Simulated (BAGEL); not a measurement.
# CH3BeCl (BeMeCl) at HF/6-31G(d) (density fitting with qzvpp-jkfit, spherical functions)

Aim: the energy change on altering one bond length of CH3BeCl (BeMeCl) at HF/6-31G* (density fitting with qzvpp-jkfit, spherical functions), from 2 runs. 

The results are computed with BAGEL 1.2.2.

2 further runs of the same task are left out: 1 that didn't finish, 1 set aside as unsound or not needed. Runs told in other sessions of the task aren't counted.

## 1. The structure to begin with

CH3BeCl: 6 atoms, total charge 0, spin state singlet. As SMILES, `[CH3][Be][Cl]`. Geometry: a GFN2-xTB relaxation, a rough one for these elements and not checked as a minimum.

Bond lengths: Be1–C2 1.729 Å, Be1–Cl6 1.760 Å, C2–H3 1.088 Å, C2–H4 1.088 Å, C2–H5 1.088 Å. Angles: C2–Be1–Cl6 179.0°, Be1–C2–H3 114.3°, Be1–C2–H4 113.6°, Be1–C2–H5 113.9°, H3–C2–H4 104.6°, H3–C2–H5 104.7°, H4–C2–H5 104.6°.

## 2. A single-point energy at HF/6-31G(d) (density fitting with qzvpp-jkfit, spherical functions)

input.json

```json
{ "bagel" : [

{
  "title" : "molecule",
  "basis" : "6-31gs.json",
  "df_basis" : "qzvpp-jkfit",
  "angstrom" : "true",
  "geometry" : [
    { "atom" : "Be", "xyz" : [      -0.015280,       0.009450,      -1.080060 ] },
    { "atom" : "C", "xyz" : [       0.000940,       0.000400,       0.648900 ] },
    { "atom" : "H", "xyz" : [      -0.428000,       0.890190,       1.105010 ] },
    { "atom" : "H", "xyz" : [       0.999220,      -0.073520,       1.075530 ] },
    { "atom" : "H", "xyz" : [      -0.549090,      -0.827950,       1.090990 ] },
    { "atom" : "Cl", "xyz" : [      -0.007790,       0.001430,      -2.840370 ] }
  ]
},

{
  "title" : "hf"
},

{
  "title" : "print",
  "file" : "orbitals.molden",
  "orbitals" : "true"
}

]}
```

The basis set 6-31G* is read from a file made from the Basis Set Exchange's data (not shown).

Run with:

```sh
$ BAGEL_NUM_THREADS=1 BAGEL input.json > input.out
```

The log of the run:

```text
* using 1 threads per process

  ===============================================================
  ===============================================================

  *** Geometry ***

  { "atom" : "Be", "xyz" : [     -0.028875,      0.017858,     -2.041018 ] },
  { "atom" : "C", "xyz" : [      0.001776,      0.000756,      1.226243 ] },
  { "atom" : "H", "xyz" : [     -0.808803,      1.682215,      2.088166 ] },
  { "atom" : "H", "xyz" : [      1.888252,     -0.138933,      2.032457 ] },
  { "atom" : "H", "xyz" : [     -1.037630,     -1.564599,      2.061672 ] },
  { "atom" : "Cl", "xyz" : [     -0.014721,      0.002702,     -5.367521 ] },

  Number of auxiliary basis functions:      308

  Since a DF basis is specified, we compute 2- and 3-index integrals:
    o Being stored without compression. Storage requirement is 0.007 GB

  Number of basis functions:       52
  Number of electrons      :       30

    * METHOD: MOLECULE                             0.11

  *** RHF ***

  === Nuclear Repulsion ===
    62.2468922546

      * DIIS with orbital gradients will be used.

  === RHF iteration (6-31gs.json) ===
      0       -513.73956803          0.01612202           0.01
      1       -513.80468877          0.00603837           0.01
      2       -513.81307445          0.00134855           0.01
      3       -513.81367419          0.00019550           0.01
      4       -513.81368788          0.00005665           0.01
      5       -513.81368960          0.00000982           0.01
      6       -513.81368966          0.00000238           0.01
      7       -513.81368967          0.00000035           0.01
      8       -513.81368967          0.00000009           0.01
      9       -513.81368967          0.00000003           0.01
     10       -513.81368967          0.00000001           0.01
    * SCF iteration converged.

    * Permanent dipole moment:
           (    0.010278,    -0.007960,    -0.467283) a.u.

    * METHOD: HF                                   0.19

    * METHOD: PRINT                                0.01

  ===============================================================
```

Wall time 0.48 s (1 thread of Intel Xeon at 2.60GHz (Ice Lake), shared host); peak memory 0.084 GiB.

## 3. The distorted shape at the same level

input.json

```json
{ "bagel": [

{
  "title": "molecule",
  "basis": "6-31gs.json",
  "df_basis": "qzvpp-jkfit",
  "angstrom": true,
  "geometry": [
    { "atom": "Be", "xyz": [      -0.017527,       0.011856,      -0.552014 ] },
    { "atom": "C", "xyz": [      -0.001307,       0.002806,       1.176946 ] },
    { "atom": "H", "xyz": [      -0.430247,       0.892596,       1.633056 ] },
    { "atom": "H", "xyz": [       0.996973,      -0.071114,       1.603576 ] },
    { "atom": "H", "xyz": [      -0.551337,      -0.825544,       1.619036 ] },
    { "atom": "Cl", "xyz": [      -0.007790,       0.001430,      -2.840370 ] }
  ]
},

{ "title": "hf" },

{ "title": "print", "file": "orbitals.molden", "orbitals": true }

]}
```

The basis set 6-31G* is read from a file made from the Basis Set Exchange's data (not shown).

Run with:

```sh
$ BAGEL_NUM_THREADS=1 BAGEL input.json > input.out
```

The log of the run:

```text
* using 1 threads per process

  ===============================================================
  ===============================================================

  *** Geometry ***

  { "atom" : "Be", "xyz" : [     -0.033121,      0.022405,     -1.043155 ] },
  { "atom" : "C", "xyz" : [     -0.002470,      0.005303,      2.224106 ] },
  { "atom" : "H", "xyz" : [     -0.813049,      1.686762,      3.086029 ] },
  { "atom" : "H", "xyz" : [      1.884006,     -0.134386,      3.030319 ] },
  { "atom" : "H", "xyz" : [     -1.041876,     -1.560052,      3.059535 ] },
  { "atom" : "Cl", "xyz" : [     -0.014721,      0.002702,     -5.367521 ] },

  Number of auxiliary basis functions:      308

  Since a DF basis is specified, we compute 2- and 3-index integrals:
    o Being stored without compression. Storage requirement is 0.007 GB

  Number of basis functions:       52
  Number of electrons      :       30

    * METHOD: MOLECULE                             0.11

  *** RHF ***

  === Nuclear Repulsion ===
    54.7481874929

      * DIIS with orbital gradients will be used.

  === RHF iteration (6-31gs.json) ===
      0       -513.68097513          0.01634872           0.01
      1       -513.75937607          0.00584170           0.01
      2       -513.77048273          0.00151227           0.01
      3       -513.77145183          0.00023768           0.01
      4       -513.77147754          0.00007732           0.01
      5       -513.77148056          0.00002160           0.01
      6       -513.77148084          0.00000607           0.01
      7       -513.77148087          0.00000135           0.01
      8       -513.77148087          0.00000035           0.01
      9       -513.77148087          0.00000014           0.01
     10       -513.77148087          0.00000004           0.01
     11       -513.77148087          0.00000001           0.01
     12       -513.77148087          0.00000000           0.01
    * SCF iteration converged.

    * Permanent dipole moment:
           (    0.013698,    -0.012006,    -1.539634) a.u.

    * METHOD: HF                                   0.23

    * METHOD: PRINT                                0.01

  ===============================================================
```

Run time: 0.52 s. Hardware: 1 thread of Intel Xeon at 2.60GHz (Ice Lake), shared host; peak memory 0.084 GiB.

## 4. Summary of results

At HF/6-31G* (density fitting with qzvpp-jkfit, spherical functions):

| quantity | value |
| --- | --- |
| first shape: total energy | -513.81369 Eh |
| first shape: dipole moment | 1.19 D |
| first shape: HOMO energy | -12.16 eV |
| first shape: LUMO energy | 3.51 eV |
| first shape: HOMO–LUMO gap | 15.67 eV |
| distorted shape: total energy | -513.77148 Eh |
| distorted shape: dipole moment | 3.91 D |
| distorted shape: HOMO energy | -11.55 eV |
| distorted shape: LUMO energy | 2.41 eV |
| distorted shape: HOMO–LUMO gap | 13.96 eV |
| energy change with the Be1–Cl6 bond stretched from 1.760 to 2.288 Å | 1.149 eV |

**Reading.** With the Be1–Cl6 bond stretched from 1.760 to 2.288 Å the energy rises by 1.15 eV (26 kcal/mol). The first shape isn't relaxed at this level, so the change isn't measured from a minimum.
